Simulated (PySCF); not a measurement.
# C3H11AsBN: runs on many settings, part 3 of 3

PySCF 2.14.0. Atoms count from 0.

### 6 Indirect couplings: WP04/6-31G

The job: settings as JSON, then the geometry in Å.

```
{"job": {"kind": "j", "xc": "WP04", "basis": "6-31G", "scf": {"aux": "def2-universal-jkfit"}}, "charge": 0, "multiplicity": 1}
C     -1.335082    -1.758160    -0.460096
N     -1.379064    -0.393154     0.010257
B     -0.454085     0.613630    -0.191972
C     -0.758351     2.047303     0.418766
As     1.265830     0.251825    -1.242394
C      2.217947    -0.630189     0.267462
H     -2.237155    -2.002695    -1.027838
H     -1.255642    -2.461075     0.375521
H     -0.468923    -1.888942    -1.111532
H     -2.215020    -0.210792     0.551344
H      0.003650     2.327548     1.147516
H     -1.725604     2.119558     0.917044
H     -0.730331     2.813360    -0.357359
H      1.858164     1.611580    -0.957392
H      2.060309    -0.104600     1.207031
H      1.858094    -1.653053     0.378737
H      3.288266    -0.670114     0.064996
```

Method: WP04/6-31G indirect spin-spin coupling, non-relativistic, gas phase.

The program printed:

```text
final grid: 127992 points
cycle   1  E = -2452.8815680753  dE = -4.215e-01  |g| = 8.647e-01  |ddm| = 3.804e+00
cycle   2  E = -2452.7906538603  dE =  9.091e-02  |g| = 1.025e+00  |ddm| = 1.719e+00
cycle   3  E = -2453.0320756681  dE = -2.414e-01  |g| = 1.726e-01  |ddm| = 1.030e+00
cycle   4  E = -2453.0388071209  dE = -6.731e-03  |g| = 2.138e-02  |ddm| = 1.756e-01
cycle   5  E = -2453.0388944724  dE = -8.735e-05  |g| = 1.291e-02  |ddm| = 4.031e-02
cycle   6  E = -2453.0389331695  dE = -3.870e-05  |g| = 2.373e-03  |ddm| = 1.404e-02
cycle   7  E = -2453.0389346801  dE = -1.511e-06  |g| = 7.205e-04  |ddm| = 3.829e-03
cycle   8  E = -2453.0389348170  dE = -1.369e-07  |g| = 1.638e-04  |ddm| = 8.634e-04
cycle   9  E = -2453.0389348258  dE = -8.778e-09  |g| = 3.124e-05  |ddm| = 3.447e-04
cycle  10  E = -2453.0389348261  dE = -3.165e-10  |g| = 1.146e-05  |ddm| = 7.227e-05
converged SCF energy = -2453.0389348261

Indirect spin-spin couplings (Hz)
  i      j    bonds     total        FC       PSO       DSO        SD
  0 C    1 N    1    -14.691   -13.906    -0.103    -0.096    -0.585
  0 C    2 B    2      0.139     0.355    -0.197    -0.021     0.003
  0 C    3 C    3      4.276     4.336     0.000    -0.060         -
  0 C    5 C    4     -0.344    -0.365     0.007     0.014         -
  0 C    6 H    1    159.406   157.889     0.725     0.792         -
  0 C    7 H    1    159.366   157.836     0.723     0.807         -
  0 C    8 H    1    159.616   158.029     0.650     0.937         -
  0 C    9 H    2      0.501     0.643     0.227    -0.369         -
  0 C   10 H    4     -0.414    -0.244     0.090    -0.260         -
  0 C   11 H    4     -0.462    -0.322     0.069    -0.209         -
  0 C   12 H    4     -0.311    -0.142     0.094    -0.263         -
  0 C   13 H    4      1.817     2.317     0.101    -0.601         -
  0 C   15 H    5      0.321     0.113    -0.081     0.289         -
  0 C   16 H    5     -0.207    -0.053     0.069    -0.224         -
  1 N    2 B    1    -31.495   -33.660     2.711    -0.151    -0.395
  1 N    3 C    2     -0.388    -0.491     0.122    -0.012    -0.006
  1 N    5 C    3     -0.707    -0.656     0.001    -0.002    -0.050
  1 N    6 H    2      1.964     2.085    -0.186     0.054     0.009
  1 N    7 H    2      1.958     2.095    -0.196     0.051     0.008
  1 N    8 H    2      0.962     1.145    -0.175    -0.003    -0.004
  1 N    9 H    1    -81.390   -78.474    -2.301    -0.478    -0.137
  1 N   10 H    3     -2.144    -2.259     0.017     0.071     0.027
  1 N   11 H    3     -2.701    -2.763     0.104    -0.071     0.029
  1 N   12 H    3     -2.473    -2.587     0.011     0.082     0.022
  1 N   13 H    3     -2.413    -2.578    -0.030     0.198    -0.002
  2 B    3 C    1     65.907    66.382    -1.129     0.313     0.342
  2 B    5 C    2     -1.231    -1.106    -0.112     0.036    -0.050
  2 B    6 H    3      4.925     5.247     0.058    -0.373    -0.008
  2 B    7 H    3      4.382     4.685     0.021    -0.315    -0.009
  2 B    8 H    3      3.743     3.791    -0.343     0.325    -0.029
  2 B    9 H    2     -0.826     0.745    -0.933    -0.500    -0.138
  2 B   10 H    2     -6.319    -6.550    -0.088     0.176     0.144
  2 B   11 H    2     -7.061    -6.931    -0.181     0.018     0.033
  2 B   12 H    2     -5.980    -6.186    -0.102     0.169     0.140
  2 B   13 H    2     -6.192    -6.018    -0.244     0.065     0.006
  2 B   14 H    3      3.045     2.682    -0.082     0.456    -0.011
  2 B   15 H    3      0.193     0.220    -0.083     0.081    -0.025
  2 B   16 H    3      6.044     6.477     0.132    -0.549    -0.016
  3 C    5 C    3      0.143     0.139     0.027    -0.022         -
  3 C    6 H    4     -0.838    -0.720     0.100    -0.217         -
  3 C    7 H    4     -0.934    -0.816     0.099    -0.217         -
  3 C    8 H    4     -0.498    -0.386     0.107    -0.219         -
  3 C    9 H    3      4.288     4.252    -0.089     0.125         -
  3 C   10 H    1    143.354   141.187     1.402     0.766         -
  3 C   11 H    1    143.615   141.455     1.419     0.741         -
  3 C   12 H    1    143.182   141.020     1.403     0.760         -
  3 C   13 H    3      3.984     3.667    -0.024     0.341         -
  5 C    7 H    5      0.514     0.444    -0.021     0.091         -
  5 C    8 H    5      0.440     0.260    -0.048     0.227         -
  5 C    9 H    4     -1.037    -0.879     0.095    -0.252         -
  5 C   10 H    4      0.290     0.220    -0.029     0.098         -
  5 C   11 H    4     -0.291    -0.171     0.084    -0.204         -
  5 C   12 H    4      0.182     0.360     0.088    -0.267         -
  5 C   13 H    2     -4.060    -4.175     0.211    -0.096         -
  5 C   14 H    1    156.554   154.502     1.018     1.034         -
  5 C   15 H    1    152.277   150.196     1.035     1.046         -
  5 C   16 H    1    155.324   153.287     1.035     1.002         -
  6 H    7 H    2    -20.101   -18.832     1.075    -2.344         -
  6 H    8 H    2    -22.606   -21.480     0.877    -2.003         -
  6 H    9 H    3      2.784     3.153     0.116    -0.486         -
  6 H   11 H    5     -0.310     0.052     0.214    -0.576         -
  6 H   12 H    5      0.872     1.369     0.275    -0.772         -
  6 H   13 H    5     -1.601    -0.029     0.439    -2.010         -
  6 H   14 H    6     -0.689    -0.031     0.376    -1.033         -
  6 H   15 H    6     -0.229     0.026     0.249    -0.505         -
  6 H   16 H    6     -0.845    -0.044     0.395    -1.196         -
  7 H    8 H    2    -21.898   -20.818     0.877    -1.957         -
  7 H    9 H    3      1.169     1.735     0.225    -0.791         -
  7 H   10 H    5      1.358     1.821     0.244    -0.707         -
  7 H   11 H    5     -0.314     0.099     0.244    -0.656         -
  7 H   13 H    5     -1.755    -0.194     0.421    -1.982         -
  7 H   15 H    6      0.994     0.046    -0.466     1.414         -
  7 H   16 H    6     -0.457    -0.014     0.213    -0.657         -
  8 H    9 H    3     12.213    14.377     1.133    -3.298         -
  8 H   10 H    5     -0.602     0.052     0.332    -0.987         -
  8 H   11 H    5     -0.632     0.001     0.391    -1.025         -
  8 H   12 H    5     -0.584     0.017     0.296    -0.896         -
  8 H   13 H    5     -3.886    -0.968     0.439    -3.357         -
  8 H   14 H    6     -0.238     0.002     0.056    -0.296         -
  8 H   15 H    6      1.620     0.064    -0.737     2.294         -
  8 H   16 H    6     -0.370     0.051     0.122    -0.542         -
  9 H   10 H    4     -1.705    -1.229     0.272    -0.748         -
  9 H   11 H    4      0.733    -0.527    -0.796     2.055         -
  9 H   12 H    4     -1.663    -1.088     0.340    -0.916         -
  9 H   13 H    4     -1.391    -0.072     0.472    -1.790         -
  9 H   15 H    5     -0.435     0.083     0.256    -0.774         -
  9 H   16 H    5     -0.712     0.317     0.467    -1.496         -
 10 H   11 H    2    -22.036   -20.840     1.026    -2.221         -
 10 H   12 H    2    -26.644   -25.686     1.075    -2.033         -
 10 H   13 H    4      1.330    -0.143    -0.481     1.954         -
 10 H   14 H    5      1.160     0.058    -0.547     1.649         -
 10 H   15 H    5     -0.354    -0.003     0.130    -0.482         -
 10 H   16 H    5     -0.457    -0.099     0.115    -0.473         -
 11 H   12 H    2    -21.804   -20.585     1.041    -2.259         -
 11 H   13 H    4      0.732     1.118     0.375    -0.761         -
 11 H   15 H    5     -0.527    -0.004     0.286    -0.809         -
 11 H   16 H    5     -0.456     0.342     0.387    -1.184         -
 12 H   13 H    4      1.286    -0.111    -0.440     1.838         -
 12 H   14 H    5     -0.224     0.020     0.191    -0.435         -
 12 H   15 H    5     -0.896    -0.001     0.392    -1.287         -
 12 H   16 H    5     -0.645     0.193     0.324    -1.163         -
 13 H   14 H    3      5.555     5.004    -0.193     0.744         -
 13 H   15 H    3     12.179    14.727     0.700    -3.249         -
 13 H   16 H    3      2.149     2.086    -0.009     0.072         -
 14 H   15 H    2    -20.648   -19.836     0.855    -1.667         -
 14 H   16 H    2    -20.255   -19.338     0.896    -1.813         -
 15 H   16 H    2    -21.991   -21.173     0.906    -1.725         -
```

Run time: 17 s. Hardware: 1 thread of Arm Neoverse V2, shared host; peak memory 0.65 GiB.

This basis has no tight s functions, so the Fermi-contact terms are rough.

In short: J(C0,H6) 159.5 Hz, J(C5,H14) 154.7 Hz, J(C3,H10) 143.4 Hz (means over like pairs).

### 7 Comparing the runs: NMR shifts

Shifts (ppm) of some atoms, chosen among heavy atoms and hydrogens apart, means over like atoms, with basis size and wall time:

| run | C0 | C3 | C5 | H9 | H14 | N1 | B2 | functions | time |
| --- | --- | --- | --- | --- | --- | --- | --- | --- | --- |
| PBE0/pcSseg-1 | 37.3 | 12.9 | -0.4 | 4.58 | 0.94 | 132.1 | 48.5 | 181 | 30 s |
| LC-wPBE/pcSseg-1 | 36.0 | 12.3 | -2.7 | 4.41 | 0.82 | 123.7 | 49.4 | 181 | 40 s |

### 8 Run by run: spin-spin couplings

Couplings (Hz), each a mean over the pairs like the one named, with basis size and wall time:

| run | C0–H6 | C5–H14 | C3–H10 | B2–C3 | N1–H9 | N1–B2 | H10–H11 | functions | time |
| --- | --- | --- | --- | --- | --- | --- | --- | --- | --- |
| PBE0/STO-3G | 108.2 | 107.2 | 99.0 | 45.2 | -44.5 | -21.3 | -15.0 | 54 | 8.2 s |
| WP04/6-31G | 159.5 | 154.7 | 143.4 | 65.9 | -81.4 | -31.5 | -23.5 | 94 | 17 s |

### 9 Results

What follows sums up all 3 parts.

| quantity | value |
| --- | --- |
| 13C shifts against TMS (PBE0/pcSseg-1) | 37.3, 12.9, -0.4 ppm |
| 1H shifts against TMS (PBE0/pcSseg-1, means over atoms taken as alike) | 4.58, 3.14, 2.53, 0.94, 0.63 ppm |
| 15N shifts against NH3 (PBE0/pcSseg-1) | 132.1 ppm |
| 11B shifts against BF3·OEt2 (PBE0/pcSseg-1) | 48.5 ppm |
| 75As shifts against AsH3 (PBE0/pcSseg-1) | 253 ppm |
| surface potential, least and greatest | -1.14 V and 1.55 V |
| lowest singlet (PBE0/def2-SVPD) | 5.06 eV (245 nm), f = 0.023 |
| brightest single state of those computed | state 6, 6.77 eV, f = 0.073 |
| lowest triplet | 4.47 eV |
| largest coupling of the table (PBE0/STO-3G) | 1J(C,H) C0–H6, 108.2 Hz |
| range of the shift of N1 | 123.7 to 132.1 ppm |
| range of J(C0,H6), mean over like pairs | 108.2 to 159.5 Hz |
| property runs in this session | 5, of which 0 failed and 1 gave unsound results |

**Reading.** Single values in the summary come from the first run of each kind that ended normally (PBE0/pcSseg-1; PBE0/def2-SVPD; PBE0/STO-3G), which need not be the best level. A minimal basis gives no usable values, so read them as a test of settings alone. The lowest singlet, at 5.06 eV, is HOMO→LUMO 0.96 and is weak; of the 6 states computed, the strongest absorption comes from state 6 at 6.77 eV (the last computed, so partners may be missing). The lowest triplet lies 0.59 eV below the lowest singlet (triplets in Tamm-Dancoff, singlets in full TDDFT). States above −ε(HOMO) lie where TDDFT describes them poorly and they hang on the basis; the brightest is among them. Of the pairs tabulated at PBE0/STO-3G, C0–H6 (mean over like pairs) couples most strongly (108.2 Hz; Fermi contact 107.5 Hz). Couplings across rotatable bonds belong to this one conformer; where others are populated, the observed values are averages. Among the atoms with a shift in every run: Across the 2 runs the shift of N1 moves most, between 123.7 (LC-wPBE/pcSseg-1) and 132.1 ppm (PBE0/pcSseg-1). Spin-orbit coupling is left out, which matters for shieldings and couplings at and beside the heavy atoms. Couplings from bases without tight functions are rough.
